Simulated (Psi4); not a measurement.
**GaH2ClO (SMILES [OH][GaH][Cl]) at HSE06/def2-SVPD**

Aim: the vertical singlet–triplet gap of GaH2ClO at HSE06/def2-SVPD, from 2 runs. 

The results are computed with Psi4 1.11.

1 further run of the same task is left out (set aside as unsound or not needed). Runs told in other sessions of the task aren't counted.

## 1. The system as given

The species is GaH2ClO (5 atoms), meant as a singlet with charge 0. SMILES: `[OH][GaH][Cl]`. The coordinates come from a PBE0-D4/def2-TZVP relaxation. This is one conformer, not always the lowest.

Bond lengths: O1–Ga2 1.772 Å, Ga2–Cl3 2.145 Å, O1–H4 0.960 Å, Ga2–H5 1.541 Å. Angles: O1–Ga2–Cl3 115.0°, O1–Ga2–H5 122.5°, Cl3–Ga2–H5 122.5°, Ga2–O1–H4 113.5°.

## 2. Energy and forces at HSE06/def2-SVPD

calc.py reads:

```python
import psi4

psi4.set_memory(2200000000)
psi4.set_num_threads(1)
psi4.core.set_output_file('output.dat', False)

geom = psi4.geometry("""
0 1
O
Ga 1 1.772163
Cl 2 2.144934 1 115.03345
H 1 0.960472 2 113.49163 3 0.02628
H 2 1.541363 1 122.45633 4 -179.97593
units angstrom
symmetry c1
""")

psi4.set_options({
    'reference': 'rks',
    'puream': True,
    'e_convergence': 1e-09,
    'd_convergence': 1e-08,
    'scf_type': 'pk',
    'dft_radial_points': 99,
    'dft_spherical_points': 590,
})

e, wfn = psi4.gradient('hse06/def2-SVPD', molecule=geom, return_wfn=True)
psi4.oeprop(wfn, 'LOWDIN_CHARGES', 'MAYER_INDICES', 'MULLIKEN_CHARGES')
print('gradient / Eh bohr^-1')
print(e.np.round(6))
print(f'energy = {wfn.energy():.10f} Eh')
```

Run with:

```sh
python calc.py
```

output.dat:

```text
gradient() will perform analytic gradient computation.

   => Loading Basis Set <=

    Name: DEF2-SVPD
    Role: ORBITAL
    Keyword: BASIS

         ---------------------------------------------------------
                                   SCF
                              RKS Reference
                        1 Threads,   2098 MiB Core
         ---------------------------------------------------------

  ==> Geometry <==

    Molecular point group: c1
    Full point group: C1

    Geometry (in Angstrom), charge = 0, multiplicity = 1:

       Center              X                  Y                   Z               Mass
    ------------   -----------------  -----------------  -----------------  -----------------
         O            0.000002925488     0.554012387227    -1.789018020360    15.994914619570
         GA           0.000002925488     0.554012387227    -0.016855020360    68.925573500000
         CL           0.000002925488    -1.389428449084     0.890768018195    34.968852682000
         H           -0.000401103744    -0.326853982822    -2.171876659627     1.007825032230
         H            0.000053092065     1.854615599531     0.810327655592     1.007825032230

  Running in c1 symmetry.

  Rotational constants: A =      0.51299  B =      0.11340  C =      0.09287 [cm^-1]
  Rotational constants: A =  15379.12818  B =   3399.55656  C =   2784.12556 [MHz]
  Nuclear repulsion =  255.054746025313733

  Charge       = 0
  Multiplicity = 1
  Electrons    = 58
  Nalpha       = 29
  Nbeta        = 29

  ==> Algorithm <==

  SCF Algorithm Type is PK.
  DIIS enabled.
  MOM disabled.
  Fractional occupation disabled.
  Guess Type is SAD.
  Energy threshold   = 1.00e-09
  Density threshold  = 1.00e-08
  Integral threshold = 1.00e-12

  ==> Primary Basis <==

  Basis Set: DEF2-SVPD
    Blend: DEF2-SVPD
    Number of shells: 42
    Number of basis functions: 104
    Number of Cartesian functions: 112
    Spherical Harmonics?: true
    Max angular momentum: 2

  ==> DFT Potential <==

   => LibXC <=

    Version 7.1.2

   => Composite Functional: HSE06 <=

    HSE06 Hyb-GGA Exchange-Correlation Functional

    Deriv               =              1
    GGA                 =           TRUE
    Meta                =          FALSE

    Exchange Hybrid     =           TRUE
    MP2 Hybrid          =          FALSE

   => Exchange Functionals <=

    1.0000   short-range part of the PBE (default w=0 gives PBEh) [omega = 0.1100]
    -0.2500   short-range part of the PBE (default w=0 gives PBEh) [omega = 0.1100]

   => Exact (HF) Exchange <=

    -0.2500            HF,LR [omega = 0.1100]
    0.2500               HF

   => Correlation Functionals <=

    1.0000   Perdew, Burke & Ernzerhof

   => LibXC Density Thresholds  <==

    XC_HYB_GGA_XC_HSE06:  1.00E-15

   => Molecular Quadrature <=

    Radial Scheme          =       TREUTLER
    Pruning Scheme         =           NONE
    Nuclear Scheme         =       TREUTLER

    Blocking Scheme        =         OCTREE
    BS radius alpha        =              1
    Pruning alpha          =              1
    Radial Points          =             99
    Spherical Points       =            590
    Total Points           =         281452
    Total Blocks           =           2144
    Max Points             =            256
    Max Functions          =            102
    Weights Tolerance      =       1.00E-15

  ==> Integral Setup <==

  Using in-core PK algorithm.
   Calculation information:
      Number of atoms:                   5
      Number of AO shells:              42
      Number of primitives:             80
      Number of atomic orbitals:       112
      Number of basis functions:       104

      Integral cutoff                 1.00e-12
      Number of threads:                 1

  Performing in-core PK
  Using 44725590 doubles for integral storage.
  We computed 382491 shell quartets total.
  Whereas there are 408156 unique shell quartets.

  Computing range-separated integrals for PK
  We computed 382491 wK shell quartets total.
  Whereas there are 408156 wK unique shell quartets.

  ==> DiskJK: Disk-Based J/K Matrices <==

    J tasked:                  Yes
    K tasked:                  Yes
    wK tasked:                 Yes
    Omega:               1.100E-01
    Memory [MiB]:              892
    Schwarz Cutoff:          1E-12

  Cached 50.0% of DFT collocation blocks in 0.343 [GiB].

  Minimum eigenvalue in the overlap matrix is 4.6229494766E-04.
  Reciprocal condition number of the overlap matrix is 7.1039384296E-05.
    Using symmetric orthogonalization.

  ==> Pre-Iterations <==

  SCF Guess: Superposition of Atomic Densities via on-the-fly atomic UHF (no occupation information).

   -------------------------
    Irrep   Nso     Nmo
   -------------------------
     A        104     104
   -------------------------
    Total     104     104
   -------------------------

  ==> Iterations <==

                        Total Energy        Delta E     RMS |[F,P]|

   @RKS iter SAD: -2457.19172694231702   -2.45719e+03   0.00000e+00
   @RKS iter   1: -2458.78864787395560   -1.59692e+00   2.52037e-02 ADIIS/DIIS
   @RKS iter   2: -2404.71626064547945    5.40724e+01   7.87432e-02 ADIIS/DIIS
   @RKS iter   3: -2459.77958553970120   -5.50633e+01   2.02704e-02 ADIIS/DIIS
   @RKS iter   4: -2460.59858429916130   -8.18999e-01   3.81355e-03 ADIIS/DIIS
   @RKS iter   5: -2460.63255448989457   -3.39702e-02   2.71015e-03 ADIIS/DIIS
   @RKS iter   6: -2460.66388346412032   -3.13290e-02   2.93904e-04 ADIIS/DIIS
   @RKS iter   7: -2460.66429354750971   -4.10083e-04   6.86941e-05 DIIS
   @RKS iter   8: -2460.66431535027550   -2.18028e-05   1.85092e-05 DIIS
   @RKS iter   9: -2460.66431715745011   -1.80717e-06   4.64855e-06 DIIS
   @RKS iter  10: -2460.66431731937882   -1.61929e-07   7.33849e-07 DIIS
   @RKS iter  11: -2460.66431732211868   -2.73985e-09   6.15025e-08 DIIS
   @RKS iter  12: -2460.66431732213823   -1.95541e-11   1.71626e-08 DIIS
   @RKS iter  13: -2460.66431732213641    1.81899e-12   2.87801e-09 DIIS
  Energy and wave function converged.

  ==> Post-Iterations <==

   Electrons on quadrature grid:
      Ntotal   =   58.0000019124 ; deviation = 1.912e-06

    Orbital Energies [Eh]
    ---------------------

    Doubly Occupied:

       1A   -372.907109     2A   -101.674995     3A    -46.063553
       4A    -40.784829     5A    -40.781340     6A    -40.780011
       7A    -19.212773     8A     -9.517242     9A     -7.253733
      10A     -7.249035    11A     -7.248221    12A     -5.591503
      13A     -3.863487    14A     -3.856273    15A     -3.852594
      16A     -1.000591    17A     -0.895059    18A     -0.885136
      19A     -0.882134    20A     -0.881854    21A     -0.871059
      22A     -0.808636    23A     -0.516420    24A     -0.438218
      25A     -0.371916    26A     -0.347520    27A     -0.345357
      28A     -0.324796    29A     -0.318827

    Virtual:

      30A     -0.060778    31A     -0.043266    32A      0.003864
      33A      0.015275    34A      0.047014    35A      0.068437
      36A      0.076859    37A      0.082901    38A      0.086295
      39A      0.099473    40A      0.105750    41A      0.113139
      42A      0.127707    43A      0.149813    44A      0.161810
      45A      0.175526    46A      0.180647    47A      0.205397
      48A      0.223486    49A      0.236949    50A      0.247968
      51A      0.250559    52A      0.271272    53A      0.283855
      54A      0.295240    55A      0.309142    56A      0.334083
      57A      0.341149    58A      0.353114    59A      0.364455
      60A      0.408615    61A      0.437171    62A      0.480734
      63A      0.487506    64A      0.499701    65A      0.508172
      66A      0.518083    67A      0.627965    68A      0.642888
      69A      0.645821    70A      0.665113    71A      0.702220
      72A      0.736066    73A      0.786646    74A      0.823084
      75A      0.910914    76A      0.974001    77A      0.984271
      78A      0.998825    79A      1.028510    80A      1.056251
      81A      1.099193    82A      1.127081    83A      1.156682
      84A      1.205967    85A      1.394503    86A      1.451061
      87A      1.651431    88A      1.676651    89A      1.701028
      90A      1.770232    91A      1.777643    92A      1.919864
      93A      1.958841    94A      2.107824    95A      2.157436
      96A      2.209722    97A      2.246265    98A      2.356388
      99A      2.483730   100A      2.827330   101A      2.955529
     102A      3.019873   103A      3.157007   104A      3.879888

    Final Occupation by Irrep:
              A
    DOCC [    29 ]
    NA   [    29 ]
    NB   [    29 ]

  @RKS Final Energy: -2460.66431732213641

   => Energetics <=

    Nuclear Repulsion Energy =            255.0547460253137331
    One-Electron Energy =               -3931.8190269877595711
    Two-Electron Energy =                1301.7131204527684076
    DFT Exchange-Correlation Energy =     -85.6131568124589108
    Empirical Dispersion Energy =           0.0000000000000000
    VV10 Nonlocal Energy =                  0.0000000000000000
    Total Energy =                      -2460.6643173221359575

Computation Completed

Properties will be evaluated at   0.000000,   0.000000,   0.000000 [a0]

Properties computed using the SCF density matrix

 Multipole Moments:

 ------------------------------------------------------------------------------------
     Multipole            Electronic (a.u.)      Nuclear  (a.u.)        Total (a.u.)
 ------------------------------------------------------------------------------------

 L = 1.  Multiply by 2.5417464519 to convert [e a0] to [Debye]
 Dipole X            :          0.0001125           -0.0003481           -0.0002356
 Dipole Y            :          1.1416942           -0.9184804            0.2232138
 Dipole Z            :          2.0033608           -1.9901509            0.0132099
 Magnitude           :                                                    0.2236045

 ------------------------------------------------------------------------------------

	total time  =         22 seconds =       0.37 minutes

         ------------------------------------------------------------
                                   SCF GRAD
         ------------------------------------------------------------

  ==> Geometry <==

    Molecular point group: c1
    Full point group: C1

    Geometry (in Angstrom), charge = 0, multiplicity = 1:

       Center              X                  Y                   Z               Mass
    ------------   -----------------  -----------------  -----------------  -----------------
         O            0.000002925488     0.554012387227    -1.789018020360    15.994914619570
         GA           0.000002925488     0.554012387227    -0.016855020360    68.925573500000
         CL           0.000002925488    -1.389428449084     0.890768018195    34.968852682000
         H           -0.000401103744    -0.326853982822    -2.171876659627     1.007825032230
         H            0.000053092065     1.854615599531     0.810327655592     1.007825032230

  Nuclear repulsion =  255.054746025313733

  ==> Basis Set <==

  Basis Set: DEF2-SVPD
    Blend: DEF2-SVPD
    Number of shells: 42
    Number of basis functions: 104
    Number of Cartesian functions: 112
    Spherical Harmonics?: true
    Max angular momentum: 2

  ==> DirectJKGrad: Integral-Direct SCF Gradients <==

    Gradient:                    1
    J tasked:                  Yes
    K tasked:                  Yes
    wK tasked:                 Yes
    Omega:               1.100E-01
    Integrals threads:           1
    Schwarz Cutoff:          1E-12

  ==> DFT Potential <==

   => LibXC <=

    Version 7.1.2

   => Composite Functional: HSE06 <=

    HSE06 Hyb-GGA Exchange-Correlation Functional

    Deriv               =              1
    GGA                 =           TRUE
    Meta                =          FALSE

    Exchange Hybrid     =           TRUE
    MP2 Hybrid          =          FALSE

   => Exchange Functionals <=

    1.0000   short-range part of the PBE (default w=0 gives PBEh) [omega = 0.1100]
    -0.2500   short-range part of the PBE (default w=0 gives PBEh) [omega = 0.1100]

   => Exact (HF) Exchange <=

    -0.2500            HF,LR [omega = 0.1100]
    0.2500               HF

   => Correlation Functionals <=

    1.0000   Perdew, Burke & Ernzerhof

   => LibXC Density Thresholds  <==

    XC_HYB_GGA_XC_HSE06:  1.00E-15

   => Molecular Quadrature <=

    Radial Scheme          =       TREUTLER
    Pruning Scheme         =           NONE
    Nuclear Scheme         =       TREUTLER

    Blocking Scheme        =         OCTREE
    BS radius alpha        =              1
    Pruning alpha          =              1
    Radial Points          =             99
    Spherical Points       =            590
    Total Points           =         281452
    Total Blocks           =           2144
    Max Points             =            256
    Max Functions          =            102
    Weights Tolerance      =       1.00E-15

  -Total Gradient:
     Atom            X                  Y                   Z
    ------   -----------------  -----------------  -----------------
       1        0.000005162276    -0.000603817306     0.002805055331
       2       -0.000002204549    -0.006667744848    -0.003221828277
       3        0.000001367705     0.005229320765    -0.002406920158
       4       -0.000003527635     0.001556105740     0.002556533343
       5       -0.000000814685     0.000445626558     0.000297122071

	total time  =          9 seconds =       0.15 minutes

Properties will be evaluated at   0.000000,   0.000000,   0.000000 [a0]
OEProp: No title given, name of density matrix used for the following properties is 'SCF density'
  Mulliken Charges: (a.u.)
   Center  Symbol    Alpha    Beta     Spin     Total
       1     O     4.33138  4.33138  0.00000 -0.66276
       2    GA    14.97960 14.97960  0.00000  1.04081
       3    CL     8.79104  8.79104  0.00000 -0.58208
       4     H     0.40587  0.40587  0.00000  0.18826
       5     H     0.49211  0.49211  0.00000  0.01578

   Total alpha = 29.00000, Total beta = 29.00000, Total charge = -0.00000

  Lowdin Charges: (a.u.)
   Center  Symbol    Alpha    Beta     Spin     Total
       1     O     4.15687  4.15687  0.00000 -0.31375
       2    GA    15.22015 15.22015  0.00000  0.55970
       3    CL     8.52981  8.52981  0.00000 -0.05962
       4     H     0.55766  0.55766  0.00000 -0.11532
       5     H     0.53551  0.53551  0.00000 -0.07102

  Total alpha = 29.00000, Total beta = 29.00000, Total charge = -0.00000

  Mayer Bond Indices:

  Irrep: 1 Size: 5 x 5

                 1                   2                   3                   4                   5

    1     0.00000000000000     0.74536689050217     0.05260336565297     0.95778669695748     0.00872664036120
    2     0.74536689050217     0.00000000000000     0.77655339851173     0.03363317399121     0.92928162032875
    3     0.05260336565297     0.77655339851173     0.00000000000000     0.02310570715808     0.06026988731925
    4     0.95778669695748     0.03363317399121     0.02310570715808     0.00000000000000     0.00260971854354
    5     0.00872664036120     0.92928162032875     0.06026988731925     0.00260971854354     0.00000000000000

  Atomic Valences:

 #  #
 Irrep: 1
      1:    1.764483593473812
      2:    2.484835083333854
      3:    0.912532358642035
      4:    1.017135296650309
      5:    1.000887866552739
```

Standard output:

```text
gradient / Eh bohr^-1
[[ 5.000e-06 -6.040e-04  2.805e-03]
 [-2.000e-06 -6.668e-03 -3.222e-03]
 [ 1.000e-06  5.229e-03 -2.407e-03]
 [-4.000e-06  1.556e-03  2.557e-03]
 [-1.000e-06  4.460e-04  2.970e-04]]
energy = -2460.6643173221 Eh
```

Wall time 32 s (1 thread of Intel Xeon 6975P-C (Granite Rapids), shared host); peak memory 0.92 GiB.

(Part 1 of 2 ends here.)
